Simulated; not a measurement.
# C7H6O2: geometry optimisation from a Python script

What geometry does C7H6O2 take? A script is to give a geometry optimisation; the system is C7H6O2. SMILES: OC(=O)c1ccccc1.

All numbers are computed with the Python package of the program. Level of theory: r2SCAN/def2-SVP.

## (1) The structure

Bond lengths (14 of 15 bonds, heavy atoms first): O1–C2 1.345 Å, C2–O3 1.217 Å, C2–C4 1.483 Å, C4–C5 1.401 Å, C5–C6 1.397 Å, C6–C7 1.395 Å, C7–C8 1.395 Å, C4–C9 1.401 Å, C8–C9 1.396 Å, O1–H10 0.980 Å, C5–H11 1.087 Å, C6–H12 1.087 Å, C7–H13 1.087 Å, C8–H14 1.087 Å. Angles (14 of 22 angles, heavy atoms first): O1–C2–O3 121.2°, O1–C2–C4 112.9°, O3–C2–C4 125.9°, C2–C4–C5 122.1°, C2–C4–C9 118.3°, C5–C4–C9 119.6°, C4–C5–C6 120.0°, C5–C6–C7 120.1°, C6–C7–C8 120.1°, C7–C8–C9 120.0°, C4–C9–C8 120.1°, C2–O1–H10 103.7°, C4–C5–H11 120.7°, C6–C5–H11 119.2°.

No structure file is read: the coordinates are typed or built in the script.

## (2) The code

The input, c7h6o2.py:

```python
"""Relax the C7H6O2 molecule."""

import itertools

import dft
from ase.data import atomic_numbers, covalent_radii
import numpy as np

geometry_ang = [
    ("O", [2.7417, -0.8837, 0.0076]),
    ("C", [2.0803, 0.2873, -0.0168]),
    ("O", [2.6774, 1.3477, -0.0447]),
    ("C", [0.6072, 0.1187, -0.0057]),
    ("C", [0.0034, -1.1446, 0.0269]),
    ("C", [-1.389, -1.2538, 0.0362]),
    ("C", [-2.1804, -0.1052, 0.013]),
    ("C", [-1.584, 1.1551, -0.0195]),
    ("C", [-0.1925, 1.2685, -0.0289]),
    ("H", [3.685, -0.6182, -0.0032]),
    ("H", [0.6072, -2.0485, 0.0453]),
    ("H", [-1.8562, -2.2353, 0.0616]),
    ("H", [-3.2643, -0.1926, 0.0203]),
    ("H", [-2.2018, 2.0496, -0.0376]),
    ("H", [0.2659, 2.2552, -0.0544]),
]
mol = dft.Crystal.molecule()
for symbol, xyz in geometry_ang:
    mol = mol.atom(symbol, xyz)

model = (
    mol.calculation()
    .basis(gaussian="def2-SVP")
    .functional("r2scan")
)
symbols = [site.symbol for site in mol.cartesian_sites]
start = np.array([site.position_ang for site in mol.cartesian_sites], dtype=float)
data = model.relax(force_tolerance=0.005).run(threads=1, backend="cpu").report
end = np.array(data["positions_ang"])

print(f"E = {data['free_energy_ev']:.6f} eV = {data['free_energy_ev'] / 27.211386246:.7f} Ha")
print("converged:", data["converged"], " doubts:", data["published_state_doubts"] or "none")

# pairs closer than 1.2 times the sum of covalent radii, before or after
radius = [covalent_radii[atomic_numbers[s]] for s in symbols]
span = lambda where, i, j: np.linalg.norm(where[i] - where[j])
bonded = [(i, j) for i, j in itertools.combinations(range(len(symbols)), 2) if min(span(start, i, j), span(end, i, j)) < 1.2 * (radius[i] + radius[j])]
print("pair        before    after (A)")
for i, j in bonded:
    print(f"{symbols[i]}{i}-{symbols[j]}{j}".ljust(10), f"{span(start, i, j):8.4f} {span(end, i, j):8.4f}")
```

## (3) What the engine is handed

The package turns the script's settings into the engine's input:

```yaml
crystal:
  periodic: [false, false, false]
  atoms:
    - { symbol: O, position_ang: [2.7417, -0.8837, 0.0076] }
    - { symbol: C, position_ang: [2.0803, 0.2873, -0.0168] }
    - { symbol: O, position_ang: [2.6774, 1.3477, -0.0447] }
    - { symbol: C, position_ang: [0.6072, 0.1187, -0.0057] }
    - { symbol: C, position_ang: [0.0034, -1.1446, 0.0269] }
    - { symbol: C, position_ang: [-1.389, -1.2538, 0.0362] }
    - { symbol: C, position_ang: [-2.1804, -0.1052, 0.013] }
    - { symbol: C, position_ang: [-1.584, 1.1551, -0.0195] }
    - { symbol: C, position_ang: [-0.1925, 1.2685, -0.0289] }
    - { symbol: H, position_ang: [3.685, -0.6182, -0.0032] }
    - { symbol: H, position_ang: [0.6072, -2.0485, 0.0453] }
    - { symbol: H, position_ang: [-1.8562, -2.2353, 0.0616] }
    - { symbol: H, position_ang: [-3.2643, -0.1926, 0.0203] }
    - { symbol: H, position_ang: [-2.2018, 2.0496, -0.0376] }
    - { symbol: H, position_ang: [0.2659, 2.2552, -0.0544] }
basis:
  gaussian:
    orbitals: def2-SVP
hamiltonian:
  xc: r2scan
relax:
  f_tol: 0.005
```

## (4) Launch

Command:

```bash
$ python c7h6o2.py
```

Log:

```text
E = -11436.677975 eV = -420.2901635 Ha
converged: True  doubts: none
pair        before    after (A)
O0-C1        1.3451   1.3513
O0-H9        0.9800   0.9725
C1-O2        1.2173   1.2112
C1-C3        1.4828   1.4866
C3-C4        1.4006   1.4044
C3-C8        1.4007   1.4040
C4-C5        1.3967   1.3960
C4-H10       1.0872   1.0921
C5-C6        1.3950   1.3992
C5-H11       1.0873   1.0938
C6-C7        1.3947   1.4000
C6-H12       1.0874   1.0941
C7-C8        1.3961   1.3943
C7-H13       1.0873   1.0937
C8-H14       1.0883   1.0932
```


## (5) The run's own record

From the engine's report, whether the script printed it or not:

```csv
item,value
SCF cycles in all,86
orbitals,156
total energy (eV),-11436.67797
```

## (6) Path of the relaxation

Step by step:

| step | E - E(step 1) (eV) | largest force component (eV/Å) |
| --- | --- | --- |
| 1 | 0.0000 | 0.4473 |
| 2 | -0.0147 | 0.1793 |
| 3 | -0.0189 | 0.0512 |
| 4 | -0.0189 | 0.0737 |
| 5 | -0.0191 | 0.0067 |
| 6 | -0.0191 | 0.0025 |

Step 1 is the start.

Before: Bond lengths (14 of 15 bonds, heavy atoms first): O1–C2 1.345 Å, C2–O3 1.217 Å, C2–C4 1.483 Å, C4–C5 1.401 Å, C5–C6 1.397 Å, C6–C7 1.395 Å, C7–C8 1.395 Å, C4–C9 1.401 Å, C8–C9 1.396 Å, O1–H10 0.980 Å, C5–H11 1.087 Å, C6–H12 1.087 Å, C7–H13 1.087 Å, C8–H14 1.087 Å. Angles (14 of 22 angles, heavy atoms first): O1–C2–O3 121.2°, O1–C2–C4 112.9°, O3–C2–C4 125.9°, C2–C4–C5 122.1°, C2–C4–C9 118.3°, C5–C4–C9 119.6°, C4–C5–C6 120.0°, C5–C6–C7 120.1°, C6–C7–C8 120.1°, C7–C8–C9 120.0°, C4–C9–C8 120.1°, C2–O1–H10 103.7°, C4–C5–H11 120.7°, C6–C5–H11 119.2°.

After: Bond lengths (14 of 15 bonds, heavy atoms first): O1–C2 1.351 Å, C2–O3 1.211 Å, C2–C4 1.487 Å, C4–C5 1.404 Å, C5–C6 1.396 Å, C6–C7 1.399 Å, C7–C8 1.400 Å, C4–C9 1.404 Å, C8–C9 1.394 Å, O1–H10 0.972 Å, C5–H11 1.092 Å, C6–H12 1.094 Å, C7–H13 1.094 Å, C8–H14 1.094 Å. Angles (14 of 22 angles, heavy atoms first): O1–C2–O3 122.3°, O1–C2–C4 112.9°, O3–C2–C4 124.8°, C2–C4–C5 122.2°, C2–C4–C9 117.8°, C5–C4–C9 120.0°, C4–C5–C6 119.8°, C5–C6–C7 120.1°, C6–C7–C8 120.2°, C7–C8–C9 119.9°, C4–C9–C8 120.0°, C2–O1–H10 105.7°, C4–C5–H11 119.5°, C6–C5–H11 120.7°.

## (7) Results

```
                    quantity           value
                total energy  -11436.6780 eV
               dipole moment          1.86 D
     moves of the relaxation               5
               energy gained        0.019 eV
last largest force component     0.0025 eV/Å
```

What this shows: After 5 moves the largest shift is 0.035 Å. The end point is the stationary point reached from this start; no frequency run checks that it is a minimum, and the basis set is modest.

Two timed runs behind this (inputs of 15 atoms) took 1.9 min of wall time each, on one thread of Intel Xeon Platinum 8175M (Skylake/Cascade Lake). The hosts were shared, and the program was a development build.
